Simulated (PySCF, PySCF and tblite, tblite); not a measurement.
# 2-ethylbutanoic acid (C₆H₁₂O₂): a path driven as a shift of bonds, and NMR exchange

How fast is a shift of bonds in 2-ethylbutanoic acid (C₆H₁₂O₂) (`CCC(CC)C(=O)O`), and when do the exchanging lines merge?

Computed with tblite 0.8.0 (tight binding) and PySCF 2.14.0 (DFT, with response routines of our own); each step states its level. Atoms count from 0 throughout.

## 1. The molecule as given

20 atoms, charge 0, multiplicity 1; geometry from: force field or distance geometry start.

Bonds of the start (Å): C0–C1 1.51, C0–H10 1.10, C0–H8 1.09, C0–H9 1.10, C1–C2 1.55, C1–H11 1.08, C1–H12 1.09, C2–C3 1.53, C2–C5 1.52, C2–H13 1.09, C3–C4 1.54, C3–H14 1.09, C3–H15 1.09, C4–H16 1.09, C4–H17 1.10, C4–H18 1.10, C5–O6 1.22, C5–O7 1.35, O7–H19 0.98.

## 2. GFN2-xTB relaxation, start minimum

The job: settings as JSON, then the geometry in Å.

```
{"job": {"xc": "GFN2-xTB", "basis": "xTB", "kind": "relax"}, "charge": 0, "multiplicity": 1}
C     -2.301200    -0.785600    -0.811900
C     -0.847500    -0.564500    -1.171100
C      0.017200    -0.181300     0.061100
C      1.501300    -0.162200    -0.312200
C      2.399400     0.017900     0.919600
C     -0.410300     1.192000     0.546800
O     -0.354500     2.242300    -0.078500
O     -0.858600     1.176500     1.819500
H     -2.859000    -1.112000    -1.695800
H     -2.424900    -1.553500    -0.036100
H     -2.776800     0.137400    -0.449000
H     -0.774900     0.195900    -1.939500
H     -0.460500    -1.498400    -1.583500
H     -0.154800    -0.913000     0.853500
H      1.713000     0.631400    -1.029300
H      1.765100    -1.120000    -0.768000
H      2.222100    -0.758400     1.660800
H      3.451200    -0.038400     0.613700
H      2.235100     0.995600     1.391100
H     -1.086500     2.108900     2.005900
```

The run is started by

```console
$ OMP_NUM_THREADS=1 python ens_run.py task.json out
```

The driver reads the study from task.json and runs its stages one after another.

Log:

```text
step      E/eV     max force
  0    -737.86858    1.717
  1    -737.90292    1.684
  2    -737.92222    0.329
  3    -737.92811    0.293
  4    -737.93644    0.226
  5    -737.94090    0.200
  6    -737.94514    0.181
  7    -737.94741    0.117
  8    -737.94865    0.067
  9    -737.94924    0.051
 10    -737.94962    0.042
 11    -737.94992    0.038
 12    -737.95018    0.032
 13    -737.95043    0.038
 14    -737.95063    0.034
 15    -737.95075    0.021
 16    -737.95083    0.020
 17    -737.95091    0.024
 18    -737.95100    0.023
 19    -737.95110    0.026
 20    -737.95120    0.030
 21    -737.95131    0.032
 22    -737.95142    0.027
 23    -737.95153    0.023
 24    -737.95161    0.021
 25    -737.95167    0.018
 26    -737.95174    0.027
 27    -737.95182    0.026
 28    -737.95192    0.024
 29    -737.95202    0.023
 30    -737.95213    0.022
 31    -737.95223    0.028
 32    -737.95233    0.021
 33    -737.95241    0.021
 34    -737.95247    0.016
 35    -737.95250    0.014
 36    -737.95253    0.009
 37    -737.95254    0.009
 38    -737.95256    0.010
 39    -737.95257    0.013
 40    -737.95258    0.010
 41    -737.95260    0.008
 42    -737.95261    0.011
 43    -737.95264    0.015
 44    -737.95267    0.017
 45    -737.95270    0.013
 46    -737.95272    0.014
 47    -737.95275    0.014
 48    -737.95278    0.020
 49    -737.95284    0.026
 50    -737.95289    0.021
 51    -737.95293    0.014
 52    -737.95295    0.012
 53    -737.95297    0.013
 54    -737.95300    0.017
 55    -737.95303    0.012
 56    -737.95304    0.008
 57    -737.95306    0.008
 58    -737.95307    0.010
 59    -737.95309    0.011
 60    -737.95311    0.009
 61    -737.95313    0.010
 62    -737.95315    0.010
 63    -737.95317    0.010
 64    -737.95319    0.010
 65    -737.95320    0.008
 66    -737.95321    0.007
 67    -737.95321    0.007
 68    -737.95321    0.008
 69    -737.95322    0.004
 70    -737.95322    0.004
 71    -737.95322    0.005
 72    -737.95323    0.006
 73    -737.95323    0.007
 74    -737.95324    0.009
 75    -737.95326    0.010
 76    -737.95328    0.010
 77    -737.95330    0.009
 78    -737.95331    0.007
 79    -737.95332    0.005
 80    -737.95332    0.004
 81    -737.95333    0.005
 82    -737.95333    0.003
```

Gain 0.085 eV; displacement 0.07 Å root mean square.

## 3. Relaxed scan, to the middle

The job: settings as JSON, then the geometry in Å.

```
{"job": {"xc": "GFN2-xTB", "basis": "xTB", "coordinate": [["d", [19, 7], 1], ["d", [19, 6], -1]], "kind": "drive"}, "charge": 0, "multiplicity": 1}
C     -2.310756    -0.736691    -0.811493
C     -0.836334    -0.592121    -1.167835
C      0.018685    -0.219125     0.050619
C      1.510292    -0.192566    -0.308953
C      2.390354     0.065447     0.907932
C     -0.394168     1.151514     0.537287
O     -0.335940     2.167124    -0.102260
O     -0.848944     1.124757     1.797735
H     -2.882063    -1.041656    -1.684926
H     -2.446323    -1.484510    -0.032865
H     -2.713867     0.208007    -0.453729
H     -0.715874     0.183141    -1.926811
H     -0.466178    -1.533035    -1.580005
H     -0.155870    -0.933159     0.860267
H      1.674257     0.588788    -1.053348
H      1.778795    -1.151557    -0.756763
H      2.217875    -0.688172     1.673504
H      3.440471     0.036985     0.627122
H      2.178351     1.042930     1.335106
H     -1.107912     2.014580     2.086381
```

Log:

```text
point  coordinate     E/eV
  0     -1.223     -737.92993
  1     -1.089     -737.85952
  2     -0.957     -737.74326
  3     -0.823     -737.57918
  4     -0.685     -737.36982
  5     -0.542     -737.11920
  6     -0.383     -736.84238
  7     -0.201     -736.59521
  8     -0.000     -736.48992
```

The highest point is number 8, 33.2 kcal/mol above the first.

## 4. Relaxed scan, from the middle, back

The job: settings as JSON, then the geometry in Å.

```
{"job": {"xc": "GFN2-xTB", "basis": "xTB", "coordinate": [["d", [19, 7], 1], ["d", [19, 6], -1]], "kind": "drive"}, "charge": 0, "multiplicity": 1}
C     -2.321488    -0.737091    -0.806271
C     -0.844925    -0.579170    -1.149887
C      0.017517    -0.298995     0.089817
C      1.500280    -0.173923    -0.290389
C      2.388326     0.074278     0.921746
C     -0.434745     0.969995     0.724578
O     -0.430589     2.106069     0.164005
O     -0.879117     1.076002     1.905730
H     -2.885943    -1.018932    -1.692210
H     -2.460926    -1.505963    -0.048974
H     -2.731831     0.195454    -0.425434
H     -0.717731     0.243772    -1.855818
H     -0.480143    -1.494141    -1.620500
H     -0.111328    -1.104813     0.818524
H      1.609943     0.648709    -0.999042
H      1.804973    -1.097291    -0.786562
H      2.237708    -0.695934     1.674285
H      3.434554     0.069545     0.628144
H      2.167309     1.038490     1.372675
H     -0.909959     2.304686     1.391269
```

Log:

```text
point  coordinate     E/eV
  0     -0.209     -736.60433
  1     -0.395     -736.86318
  2     -0.558     -737.14980
  3     -0.706     -737.40429
  4     -0.847     -737.61408
  5     -0.986     -737.77266
  6     -1.124     -737.88248
  7     -1.262     -737.94091
```

## 5. Relaxed scan, from the middle, on

job is that of step 4.

Log:

```text
point  coordinate     E/eV
  0      0.209     -736.60237
  1      0.394     -736.85929
  2      0.558     -737.14567
  3      0.705     -737.39625
  4      0.846     -737.60211
  5      0.985     -737.76048
  6      1.123     -737.86560
  7      1.261     -737.92159
```

## 6. Nudged elastic band, leg 1

The job: settings as JSON, then the geometry in Å.

```
{"job": {"xc": "GFN2-xTB", "basis": "xTB", "kind": "neb"}, "charge": 0, "multiplicity": 1}
C     -2.312280    -0.747422    -0.810681
C     -0.837206    -0.600323    -1.163425
C      0.013635    -0.214659     0.053952
C      1.506176    -0.191067    -0.302035
C      2.382818     0.072055     0.916198
C     -0.398277     1.160900     0.527324
O     -0.336290     2.170859    -0.120745
O     -0.855313     1.146590     1.787154
H     -2.879303    -1.063348    -1.683097
H     -2.447267    -1.488497    -0.025530
H     -2.720657     0.198885    -0.463243
H     -0.717002     0.168629    -1.928806
H     -0.462341    -1.543471    -1.566279
H     -0.163033    -0.920789     0.870055
H      1.672328     0.586747    -1.049695
H      1.774836    -1.152335    -0.744785
H      2.203778    -0.675206     1.686514
H      3.433907     0.036482     0.639943
H      2.173600     1.053640     1.335360
H     -1.111232     2.039842     2.067933
```

Log:

```text
image   E - E0 / eV
  0       0.0000
  1       0.1285
  2       0.8717
  3       1.4630
  4       0.2547
  5       0.0254
  6       0.0174
```

The highest point is number 3, 33.7 kcal/mol above the first.

## 7. Saddle search, leg 1

The job: settings as JSON, then the geometry in Å.

```
{"job": {"xc": "GFN2-xTB", "basis": "xTB", "kind": "saddle"}, "charge": 0, "multiplicity": 1}
C     -2.316353    -0.747415    -0.806573
C     -0.841552    -0.582575    -1.152936
C      0.017875    -0.290925     0.087453
C      1.503432    -0.175250    -0.289971
C      2.389320     0.072342     0.924906
C     -0.434320     0.981856     0.718601
O     -0.434179     2.117958     0.157140
O     -0.876714     1.088674     1.900577
H     -2.880937    -1.033808    -1.690615
H     -2.448876    -1.516797    -0.048999
H     -2.729751     0.183180    -0.424150
H     -0.721018     0.233987    -1.867641
H     -0.469548    -1.498042    -1.617618
H     -0.113476    -1.091499     0.823405
H      1.624670     0.640435    -1.005520
H      1.803462    -1.104077    -0.779529
H      2.238246    -0.702139     1.673708
H      3.436951     0.070672     0.633745
H      2.162928     1.034656     1.378596
H     -0.910160     2.318764     1.385420
```

Log:

```text
step      E/eV     max force
  0    -736.49026   0.0264
  1    -736.49319   0.0581
  2    -736.49195   0.0175
  3    -736.49311   0.0337
  4    -736.49362   0.0482
  5    -736.49335   0.0777
  6    -736.49378   0.0055
  7    -736.49380   0.0050
  8    -736.49380   0.0010
lowest wavenumbers (cm-1): -1764.2 30.5 72.8 81.8 159.3 169.2
```

Point group Cs; 1 imaginary mode, 1764i cm⁻¹, carried by H19. Steps downhill from it reached both ends.

## 8. DFT refinement, start: PBE0-D3(BJ)/def2-SVP

The job: settings as JSON, then the geometry in Å.

```
{"job": {"xc": "PBE0", "basis": "def2-SVP", "kind": "refine"}, "charge": 0, "multiplicity": 1}
C     -2.310756    -0.736691    -0.811493
C     -0.836334    -0.592121    -1.167835
C      0.018685    -0.219125     0.050619
C      1.510292    -0.192566    -0.308953
C      2.390354     0.065447     0.907932
C     -0.394168     1.151514     0.537287
O     -0.335940     2.167124    -0.102260
O     -0.848944     1.124757     1.797735
H     -2.882063    -1.041656    -1.684926
H     -2.446323    -1.484510    -0.032865
H     -2.713867     0.208007    -0.453729
H     -0.715874     0.183141    -1.926811
H     -0.466178    -1.533035    -1.580005
H     -0.155870    -0.933159     0.860267
H      1.674257     0.588788    -1.053348
H      1.778795    -1.151557    -0.756763
H      2.217875    -0.688172     1.673504
H      3.440471     0.036985     0.627122
H      2.178351     1.042930     1.335106
H     -1.107912     2.014580     2.086381
```

Log:

```text
step      E/eV     max force
  0    -10493.52201   0.8252
  1    -10493.57905   0.1758
  2    -10493.58043   0.0385
  3    -10493.58048   0.0257
  4    -10493.58050   0.0370
  5    -10493.58056   0.0253
  6    -10493.58059   0.0111
```

It took 2.3 min on 1 thread of Intel Xeon Platinum 8375C at 2.90GHz, shared host; peak memory 0.68 GiB.

The energy fell by 0.059 eV, and the atoms moved 0.06 Å (root mean square).

**DFT refinement, saddle of leg 1: PBE0-D3(BJ)/def2-SVP**

The job: settings as JSON, then the geometry in Å.

```
{"job": {"xc": "PBE0", "basis": "def2-SVP", "kind": "refine"}, "charge": 0, "multiplicity": 1}
C     -2.310781    -0.792885    -0.784682
C     -0.847913    -0.567840    -1.147019
C      0.013735    -0.265684     0.088563
C      1.500440    -0.158689    -0.283803
C      2.386682     0.024930     0.942077
C     -0.430246     1.025118     0.684647
O     -0.407198     2.144614     0.091435
O     -0.886602     1.170906     1.857056
H     -2.887232    -1.029707    -1.675668
H     -2.409052    -1.617431    -0.081765
H     -2.737667     0.097186    -0.327931
H     -0.763867     0.267925    -1.844303
H     -0.450720    -1.459777    -1.635392
H     -0.125430    -1.050173     0.838970
H      1.630272     0.685326    -0.963921
H      1.790682    -1.069043    -0.811859
H      2.260568    -0.805145     1.633984
H      3.432237     0.071346     0.647250
H      2.137802     0.945576     1.465135
H     -0.895711     2.383448     1.307227
```

Log:

```text
step      E/eV     max force
  0    -10492.10532   1.0766
  1    -10492.18135   0.4883
  2    -10492.18350   0.4104
  3    -10492.18887   0.0753
  4    -10492.18845   0.2344
  5    -10492.18894   0.1003
  6    -10492.18920   0.0260
  7    -10492.18924   0.0036
```

Run time: 2.8 min. Hardware: 1 thread of Intel Xeon Platinum 8375C at 2.90GHz, shared host; peak memory 0.68 GiB.

Gain 0.084 eV; displacement 0.07 Å root mean square.

## 9. DFT refinement, end: PBE0-D3(BJ)/def2-SVP

The job: settings as JSON, then the geometry in Å.

```
{"job": {"xc": "PBE0", "basis": "def2-SVP", "kind": "refine"}, "charge": 0, "multiplicity": 1}
C     -2.319661    -0.816106    -0.758777
C     -0.867162    -0.527698    -1.118823
C      0.002234    -0.293911     0.124273
C      1.478885    -0.118514    -0.256166
C      2.376877     0.001988     0.969254
C     -0.482553     0.933090     0.862945
O     -0.402011     2.045102     0.118260
O     -0.899682     0.951186     1.990263
H     -2.905236    -0.987796    -1.658971
H     -2.388796    -1.700214    -0.128977
H     -2.758640     0.019257    -0.218054
H     -0.812082     0.354894    -1.758528
H     -0.456844    -1.373638    -1.674533
H     -0.100594    -1.143001     0.807132
H      1.579211     0.772377    -0.878654
H      1.789104    -0.981344    -0.849508
H      2.293167    -0.885323     1.592710
H      3.415704     0.113764     0.667542
H      2.099031     0.864712     1.570482
H     -0.720073     2.808686     0.624243
```

Log:

```text
step      E/eV     max force
  0    -10493.50289   0.9153
  1    -10493.56423   0.1182
  2    -10493.56550   0.1074
  3    -10493.56615   0.0366
  4    -10493.56629   0.0287
  5    -10493.56619   0.0450
  6    -10493.56631   0.0121
```

It took 2.3 min on 1 thread of Intel Xeon Platinum 8375C at 2.90GHz, shared host; peak memory 0.68 GiB.

Gain 0.063 eV; displacement 0.09 Å root mean square.

## 10. Shieldings, start: PBE0/pcSseg-1

The job: settings as JSON, then the geometry in Å.

```
{"job": {"kind": "nmr", "xc": "PBE0", "basis": "pcSseg-1", "pop": false}, "charge": 0, "multiplicity": 1}
C     -2.329666    -0.733289    -0.855236
C     -0.846330    -0.599134    -1.157541
C      0.004930    -0.229168     0.058117
C      1.498515    -0.195637    -0.282177
C      2.402096     0.090215     0.906028
C     -0.412783     1.130132     0.571520
O     -0.426100     2.135596    -0.091204
O     -0.763187     1.119066     1.864666
H     -2.893004    -1.028751    -1.752819
H     -2.516260    -1.491780    -0.078429
H     -2.757087     0.218467    -0.501664
H     -0.687682     0.170448    -1.930969
H     -0.458489    -1.545646    -1.569499
H     -0.166639    -0.960324     0.865471
H      1.652539     0.564427    -1.066351
H      1.764390    -1.167198    -0.731063
H      2.261643    -0.653141     1.706620
H      3.461867     0.069384     0.611580
H      2.203350     1.083161     1.339440
H     -0.997250     2.033851     2.090473
```

Log:

```text
coarse grid: 16128 points
cycle   1  E = -385.6137717823  dE =  9.531e-01  |g| = 9.385e-01  |ddm| = 3.778e+00
cycle   2  E = -385.3246721424  dE =  2.891e-01  |g| = 1.576e+00  |ddm| = 1.688e+00
cycle   3  E = -385.7681253962  dE = -4.435e-01  |g| = 2.973e-01  |ddm| = 1.201e+00
cycle   4  E = -385.7846396393  dE = -1.651e-02  |g| = 6.789e-02  |ddm| = 2.283e-01
cycle   5  E = -385.7852880775  dE = -6.484e-04  |g| = 2.518e-02  |ddm| = 4.897e-02
cycle   6  E = -385.7854251899  dE = -1.371e-04  |g| = 4.600e-03  |ddm| = 2.238e-02
cycle   7  E = -385.7854295020  dE = -4.312e-06  |g| = 1.085e-03  |ddm| = 3.929e-03
final grid: 154128 points
cycle   8  E = -385.8543193107  dE = -3.981e-05  |g| = 1.344e-02  |ddm| = 3.420e-02
cycle   9  E = -385.8542670560  dE =  5.225e-05  |g| = 2.138e-02  |ddm| = 2.426e-02
cycle  10  E = -385.8543552984  dE = -8.824e-05  |g| = 3.098e-03  |ddm| = 1.530e-02
cycle  11  E = -385.8543571466  dE = -1.848e-06  |g| = 4.257e-04  |ddm| = 2.130e-03
cycle  12  E = -385.8543571721  dE = -2.545e-08  |g| = 1.878e-04  |ddm| = 3.575e-04
cycle  13  E = -385.8543571791  dE = -7.056e-09  |g| = 2.153e-05  |ddm| = 1.303e-04
cycle  14  E = -385.8543571792  dE = -9.504e-11  |g| = 5.284e-06  |ddm| = 2.531e-05
converged SCF energy = -385.8543571792

GIAO shielding tensors (ppm)
atom      isotropic    diamagn.    paramagn.     s11        s22        s33       span
  0 C      170.018     246.040     -76.022    158.390    166.007    185.657     27.267
  1 C      153.720     247.172     -93.452    140.805    148.409    171.946     31.141
  2 C      134.703     250.479    -115.776    121.638    135.246    147.227     25.589
  3 C      153.065     247.057     -93.992    140.183    147.359    171.654     31.471
  4 C      169.863     245.941     -76.078    158.920    165.912    184.759     25.839
  5 C        2.057     253.823    -251.766   -105.374     34.291     77.256    182.630
  6 O      -81.647     404.262    -485.909   -307.737   -231.683    294.479    602.216
  7 O      104.781     392.606    -287.825    -55.135    125.579    243.899    299.034
  8 H       30.179      27.147       3.032     25.392     27.174     37.969     12.577
  9 H       30.423      29.311       1.112     26.325     28.463     36.482     10.157
 10 H       30.383      29.432       0.951     25.732     30.161     35.256      9.524
 11 H       29.572      31.901      -2.329     25.613     29.356     33.746      8.133
 12 H       30.058      31.779      -1.721     24.701     30.214     35.258     10.557
 13 H       29.359      34.667      -5.308     27.621     28.684     31.773      4.152
 14 H       29.681      31.850      -2.169     25.547     29.630     33.864      8.317
 15 H       29.987      31.753      -1.766     24.636     30.157     35.168     10.532
 16 H       30.350      29.298       1.053     26.347     28.354     36.349     10.001
 17 H       30.158      27.138       3.021     25.362     27.185     37.928     12.566
 18 H       30.375      29.415       0.960     25.709     30.138     35.277      9.568
 19 H       25.496      31.065      -5.569     19.514     23.039     33.933     14.419
```

Run time: 31 s. Hardware: 1 thread of Intel Xeon Platinum 8375C at 2.90GHz, shared host; peak memory 0.9 GiB.

This run: HOMO -7.98 eV, LUMO 0.29 eV; dipole 1.50 D.

[end of part 1 of 2]
